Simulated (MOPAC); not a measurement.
# A workflow on C2H9AlFN (SMILES C[NH+](C)[AlH2-][F]), part 2 of 4

MOPAC 23.2.5. The steps go on from the part before.

## 4. Energy and one-electron properties at AM1 (COSMO dmso) (run 3)

File input.mop:

```
AM1 PI LOCALIZE 1SCF EPS=46.8 VECTORS AUX(PRECISION=6) THREADS=1
C2H9AlFN, AM1
C[NH+](C)[AlH2-][F]
C      0.000000 +1     0.000000 +1     0.000000 +1
N      1.467797 +1     0.000000 +1     0.000000 +1
C      2.008308 +1     1.365170 +1     0.000000 +1
Al     2.086734 +1    -0.909798 +1     1.466579 +1
F      3.679025 +1    -1.107415 +1     1.215652 +1
H     -0.395946 +1     0.564233 +1    -0.886871 +1
H     -0.367807 +1    -1.059890 +1    -0.046323 +1
H     -0.380263 +1     0.487902 +1     0.936892 +1
H      1.780458 +1    -0.453761 +1    -0.861026 +1
H      1.695718 +1     1.918336 +1    -0.926112 +1
H      3.129873 +1     1.311789 +1     0.035815 +1
H      1.632782 +1     1.923359 +1     0.898678 +1
H      1.827651 +1    -0.092951 +1     2.643917 +1
H      1.395590 +1    -2.192955 +1     1.473609 +1
```

On the command line:

```bash
$ mopac input.mop
```

input.out:

```text
MOPAC v23.2.5
AM1 CALCULATION RESULTS

 *  AM1        - The AM1 Hamiltonian to be used
 *  EPS=46.8   - USE COSMO IMPLICIT SOLVATION MODEL
 *  1SCF       - DO 1 SCF AND THEN STOP
 *  THREADS=1  - MULTI-THREADING NOT USED
 *  AUX        - OUTPUT AUXILIARY INFORMATION
 *  VECTORS    - FINAL EIGENVECTORS TO BE PRINTED
 *  LOCALIZE   - LOCALIZED ORBITALS TO BE PRINTED
 *  PI         - BONDS MATRIX, SPLIT INTO SIGMA-PI-DELL COMPONENTS, TO BE PRINTED
AM1 PI LOCALIZE 1SCF EPS=46.8 VECTORS AUX(PRECISION=6) THREADS=1
 C2H9AlFN, AM1
 C[NH+](C)[AlH2-][F]
   ATOM   CHEMICAL          X               Y               Z
  NUMBER   SYMBOL      (ANGSTROMS)     (ANGSTROMS)     (ANGSTROMS)

     1       C          0.00000000  *   0.00000000  *   0.00000000  *
     2       N          1.46779700  *   0.00000000  *   0.00000000  *
     3       C          2.00830800  *   1.36517000  *   0.00000000  *
     4      Al          2.08673400  *  -0.90979800  *   1.46657900  *
     5       F          3.67902500  *  -1.10741500  *   1.21565200  *
     6       H         -0.39594600  *   0.56423300  *  -0.88687100  *
[... 6 lines of this table left out ...]
    13       H          1.82765100  *  -0.09295100  *   2.64391700  *
    14       H          1.39559000  *  -2.19295500  *   1.47360900  *

          CARTESIAN COORDINATES

    NO.       ATOM           X           Y           Z

     1         C          0.0000      0.0000      0.0000
     2         N          1.4678      0.0000      0.0000
     3         C          2.0083      1.3652      0.0000
     4        Al          2.0867     -0.9098      1.4666
     5         F          3.6790     -1.1074      1.2157
     6         H         -0.3959      0.5642     -0.8869
[... 6 lines of this table left out ...]
    13         H          1.8277     -0.0930      2.6439
    14         H          1.3956     -2.1930      1.4736

           Empirical Formula: C2 H9 N Al F  =    14 atoms

      MOLECULAR POINT GROUP   :   C1

      RHF CALCULATION, NO. OF DOUBLY OCCUPIED LEVELS = 16

 -------------------------------------------------------------------------------
 AM1 PI LOCALIZE 1SCF EPS=46.8 VECTORS AUX(PRECISION=6) THREADS=1
 C2H9AlFN, AM1
 C[NH+](C)[AlH2-][F]

     1SCF WAS SPECIFIED, SO BFGS WAS NOT USED
     SCF FIELD WAS ACHIEVED

                              AM1 CALCULATION

          FINAL HEAT OF FORMATION =       -128.20760 KCAL/MOL =    -536.42059 KJ/MOL
          VAN DER WAALS AREA      =        132.24 SQUARE ANGSTROMS

          DIELECTRIC ENERGY       =         -0.70802 EV
          COSMO AREA              =        132.24 SQUARE ANGSTROMS
          COSMO VOLUME            =        126.92 CUBIC ANGSTROMS

          IONIZATION POTENTIAL    =         10.228713 EV
          HOMO LUMO ENERGIES (EV) =        -10.229  1.084
          NO. OF FILLED LEVELS    =         16
          MOLECULAR WEIGHT        =         93.0797         POINT GROUP:  C1

          MOLECULAR DIMENSIONS (Angstroms)

            Atom       Atom       Distance
            H     6    F     5     4.88061
            H    14    H    10     4.23668
            H     9    H    13     3.09588

          SCF CALCULATIONS        =          2

          WALL-CLOCK TIME         =      0.016 SECONDS
          COMPUTATION TIME        =      0.017 SECONDS

   ATOM   CHEMICAL          X               Y               Z
  NUMBER   SYMBOL      (ANGSTROMS)     (ANGSTROMS)     (ANGSTROMS)

     1       C          0.00000000  *   0.00000000  *   0.00000000  *
     2       N          1.46779700  *   0.00000000  *   0.00000000  *
     3       C          2.00830800  *   1.36517000  *   0.00000000  *
     4      Al          2.08673400  *  -0.90979800  *   1.46657900  *
     5       F          3.67902500  *  -1.10741500  *   1.21565200  *
     6       H         -0.39594600  *   0.56423300  *  -0.88687100  *
[... 6 lines of this table left out ...]
    13       H          1.82765100  *  -0.09295100  *   2.64391700  *
    14       H          1.39559000  *  -2.19295500  *   1.47360900  *

                             CARTESIAN COORDINATES

   1    C        0.000000000     0.000000000     0.000000000
   2    N        1.467797000     0.000000000     0.000000000
   3    C        2.008308000     1.365170000     0.000000000
   4   Al        2.086734000    -0.909798000     1.466579000
   5    F        3.679025000    -1.107415000     1.215652000
   6    H       -0.395946000     0.564233000    -0.886871000
[... 6 lines of this table left out ...]
  13    H        1.827651000    -0.092951000     2.643917000
  14    H        1.395590000    -2.192955000     1.473609000

           Empirical Formula: C2 H9 N Al F  =    14 atoms

      MOLECULAR POINT GROUP   :   C1

                EIGENVECTORS

   Root No.       8         9        10        11        12        13        14        15

                 8 A       9 A      10 A      11 A      12 A      13 A      14 A      15 A

               -15.106   -14.087   -13.683   -13.443   -13.208   -12.979   -12.394   -11.445

  S   C    1    0.0175    0.0135   -0.0022    0.0024   -0.0420    0.0360   -0.0405   -0.0006
  Px  C    1   -0.0243    0.0782   -0.0362   -0.0189   -0.1865    0.1614   -0.0644   -0.0929
  Py  C    1   -0.1366   -0.0357   -0.2181   -0.2019    0.3013    0.4325    0.1611    0.0611
  Pz  C    1    0.1279   -0.1716    0.3046   -0.3865    0.1759    0.0345   -0.3143   -0.1388
[... 23 lines of this table left out ...]
  S   H   13   -0.2381    0.1899    0.1172   -0.0084    0.0578   -0.0118    0.2694   -0.3190
  S   H   14   -0.2525   -0.1879    0.0955    0.0468   -0.0014    0.0007    0.2723   -0.2719

   Root No.      16        17        18        19        20        21        22        23

                16 A      17 A      18 A      19 A      20 A      21 A      22 A      23 A

               -10.229     1.084     2.219     2.687     2.786     3.352     3.633     3.837

  S   C    1   -0.0068   -0.1023   -0.0570   -0.1453    0.1307    0.1450    0.0194    0.1258
  Px  C    1    0.0033   -0.2419   -0.1161   -0.2951    0.2508    0.2050   -0.0021    0.1760
  Py  C    1    0.0495   -0.0110   -0.0085    0.0869   -0.0192    0.1057    0.3879    0.2139
  Pz  C    1    0.0088    0.0261    0.0065   -0.0749    0.0537   -0.1792    0.2309    0.0795
[... 23 lines of this table left out ...]
  S   H   13   -0.5117    0.1245   -0.4728   -0.2017   -0.3532    0.0416    0.0957    0.0013
  S   H   14    0.5363    0.1399   -0.4543    0.2488    0.3355   -0.0129   -0.0729   -0.0782

              NET ATOMIC CHARGES AND DIPOLE CONTRIBUTIONS

  ATOM NO.   TYPE          CHARGE      No. of ELECS.   s-Pop       p-Pop
    1          C          -0.176610        4.1766     1.24491     2.93170
    2          N          -0.129306        5.1293     1.48684     3.64247
    3          C          -0.182371        4.1824     1.24639     2.93598
    4         Al           0.290799        2.7092     0.90535     1.80385
    5          F          -0.430106        7.4301     1.86775     5.56235
    6          H           0.114283        0.8857     0.88572
[... 6 lines of this table left out ...]
   13          H          -0.159407        1.1594     1.15941
   14          H          -0.166585        1.1666     1.16659
 DIPOLE           X         Y         Z       TOTAL
 POINT-CHG.    -4.779     4.040    -4.585     7.758
 HYBRID         0.601     0.255    -1.100     1.279
 SUM           -4.178     4.295    -5.685     8.259

          ATOMIC ORBITAL ELECTRON POPULATIONS

     Atom    s        px        py        pz
    1  C   1.24491   0.80537   1.06467   1.06167
    2  N   1.48684   1.14315   1.18517   1.31415
    3  C   1.24639   1.02667   0.84726   1.06205
    4 Al   0.90535   0.47741   0.70763   0.61882
    5  F   1.86775   1.69451   1.94309   1.92476
    6  H   0.88572
    7  H   0.87607
    8  H   0.87968
    9  H   0.76327
   10  H   0.88521
   11  H   0.87756
   12  H   0.87889
   13  H   1.15941
   14  H   1.16659

          SIGMA-PI BOND-ORDER MATRIX

                 S-SIGMA    P-SIGMA      P-PI     S-SIGMA    P-SIGMA      P-PI
                  C  1       C  1       C  1       N  2       N  2       N  2
------------------------------------------------------------------------------
 S-SIGMA  C  1   0.933301
 P-SIGMA  C  1   0.000000   2.908553
   P-PI   C  1   0.000000   0.000000   0.038817
 S-SIGMA  N  2   0.016099   0.161401   0.000134   0.743890
 P-SIGMA  N  2   0.152204   0.599895   0.000044   0.000000   2.727059
   P-PI   N  2   0.000624   0.001974   0.022304   0.000000   0.000000   0.075019
 S-SIGMA  C  3   0.000022   0.000042   0.000255   0.015609   0.153004   0.000676
[... 15 lines of this table left out ...]
 S-SIGMA  H 13   0.000078   0.000036   0.000428   0.001811   0.004052   0.000124
 S-SIGMA  H 14   0.000341   0.000087   0.000257   0.002863   0.003161   0.000228

                 S-SIGMA    P-SIGMA      P-PI     S-SIGMA    P-SIGMA      P-PI
                  C  3       C  3       C  3      Al  4      Al  4      Al  4
------------------------------------------------------------------------------
 S-SIGMA  C  3   0.933010
 P-SIGMA  C  3   0.000000   2.909818
   P-PI   C  3   0.000000   0.000000   0.039905
 S-SIGMA Al  4   0.000235   0.000005   0.000231   0.957511
 P-SIGMA Al  4   0.001869   0.000073   0.002881   0.000000   2.230770
   P-PI  Al  4   0.000089   0.002242   0.000424   0.000000   0.000000   0.197288
 S-SIGMA  F  5   0.000053   0.000082   0.000039   0.036319   0.168876   0.000001
[... 9 lines of this table left out ...]
 S-SIGMA  H 13   0.000524   0.000124   0.000043   0.314832   0.612396   0.000450
 S-SIGMA  H 14   0.001726   0.003946   0.000271   0.308714   0.614243   0.000313

                 S-SIGMA    P-SIGMA      P-PI     S-SIGMA    S-SIGMA    S-SIGMA
                  F  5       F  5       F  5       H  6       H  7       H  8
------------------------------------------------------------------------------
 S-SIGMA  F  5   0.206752
 P-SIGMA  F  5   0.000000   0.536918
   P-PI   F  5   0.000000   0.000000   0.190569
 S-SIGMA  H  6   0.000042   0.000741   0.000021   0.986939
 S-SIGMA  H  7   0.000036   0.000013   0.000070   0.003444   0.984643
 S-SIGMA  H  8   0.000041   0.000036   0.000044   0.003645   0.003214   0.985524
 S-SIGMA  H  9   0.000038   0.000275   0.000599   0.000272   0.000005   0.009162
 S-SIGMA  H 10   0.000008   0.000125   0.000132   0.000684   0.000004   0.000006
 S-SIGMA  H 11   0.000000   0.000033   0.000083   0.000002   0.000809   0.000003
 S-SIGMA  H 12   0.000000   0.000018   0.000004   0.000002   0.000007   0.000402
 S-SIGMA  H 13   0.000021   0.017107   0.006309   0.000006   0.000001   0.000013
 S-SIGMA  H 14   0.000031   0.017287   0.006332   0.000027   0.000027   0.000022

                 S-SIGMA    S-SIGMA    S-SIGMA    S-SIGMA    S-SIGMA    S-SIGMA
                  H  9       H 10       H 11       H 12       H 13       H 14
------------------------------------------------------------------------------
 S-SIGMA  H  9   0.943961
 S-SIGMA  H 10   0.000368   0.986822
 S-SIGMA  H 11   0.000004   0.003570   0.985009
 S-SIGMA  H 12   0.008948   0.003666   0.003093   0.985333
 S-SIGMA  H 13   0.004834   0.000037   0.000025   0.000029   0.974589
 S-SIGMA  H 14   0.000043   0.000748   0.000193   0.000083   0.011307   0.972249

          NUMBER OF ITERATIONS =  13
          LOCALIZATION VALUE =   9.737469820

  NUMBER OF CENTERS  LMO ENERGY     COMPOSITION OF ORBITALS
                                    (AS PERCENT OF THE LMO)

   1    1.0034        -33.05307   F  5 99.83
   2    1.5325        -27.53113   F  5 77.70   AL 4 22.08
   3    1.9799        -22.28107   N  2 58.49   C  1 40.37
   4    1.9812        -22.19224   N  2 58.25   C  3 40.67
   5    1.9302        -21.51026   N  2 61.35   H  9 37.64
   6    1.5474        -20.99729   N  2 77.42   AL 4 21.65
[... 8 lines of this table left out ...]
  15    1.9680        -12.61408   H 13 57.14   AL 4 42.62
  16    1.9655        -12.59384   H 14 57.49   AL 4 42.23

                     LOCALIZED ORBITALS

    ROOT NO.    1           2           3           4           5           6

           -33.05307   -27.53113   -22.28107   -22.19224   -21.51026   -20.99729

  S  C   1  -0.00222    -0.00997    -0.28535    -0.01560    -0.01366    -0.01162
 PX  C   1  -0.00549    -0.01533    -0.56755    -0.02274    -0.01357     0.00620
 PY  C   1  -0.00083     0.00008    -0.01063     0.03221    -0.01230    -0.01782
 PZ  C   1   0.00112    -0.00175     0.00819    -0.00273    -0.03226     0.03183
[... 36 lines of this table left out ...]

  S  H  14   0.01504     0.02684     0.00456     0.02442    -0.00298    -0.03404

    ROOT NO.    7           8           9          10          11          12

           -18.20357   -18.17888   -18.17531   -18.14693   -18.11438   -18.10666

  S  C   1   0.42562     0.42349     0.02140    -0.00659     0.42342    -0.00722
 PX  C   1  -0.15235    -0.16164     0.04169     0.00115    -0.16797    -0.00092
 PY  C   1  -0.59568     0.27386    -0.00461     0.00153     0.31751    -0.00061
 PZ  C   1  -0.02582     0.52766    -0.00072    -0.00497    -0.49952     0.00619
[... 36 lines of this table left out ...]

  S  H  14  -0.00711    -0.00331     0.00915     0.00808    -0.00034    -0.00843

    ROOT NO.   13          14          15          16

           -13.35451   -13.27629   -12.61408   -12.59384

  S  C   1  -0.00202    -0.00010    -0.00169    -0.00452
 PX  C   1  -0.01333    -0.00014     0.00670     0.00696
 PY  C   1  -0.00191    -0.00042    -0.00416     0.00500
 PZ  C   1   0.00184     0.00008    -0.00374     0.00289
[... 36 lines of this table left out ...]

  S  H  14  -0.02541     0.06016    -0.03395     0.75820

          BONDING CONTRIBUTION OF EACH M.O.

  0.0102  1.3691  1.9327  1.9322  1.8910  1.3278  1.9625  1.9623  1.9646  1.9607
  1.9574  1.9568  0.2619  0.1324  1.9089  1.9038 -1.7429 -2.0759 -1.8261 -1.8543
 -1.5956 -1.8840 -1.8068 -1.9097 -1.9428 -2.0276 -2.0010 -1.8584 -1.9092

 *                    *
 * JOB ENDED NORMALLY *
 *                    *

 TOTAL JOB TIME:             0.03 SECONDS

 == MOPAC DONE ==
```

Wall time 0.04 s (1 thread of Arm Neoverse N1, shared host).

Atomic charges (e):

```csv
atom,program's own
C1,-0.177
N2,-0.129
C3,-0.182
Al4,+0.291
F5,-0.430
H6,+0.114
H7,+0.124
H8,+0.120
H9,+0.237
H10,+0.115
H11,+0.122
H12,+0.121
H13,-0.159
H14,-0.167
```

(Continued in part 3 of 4.)
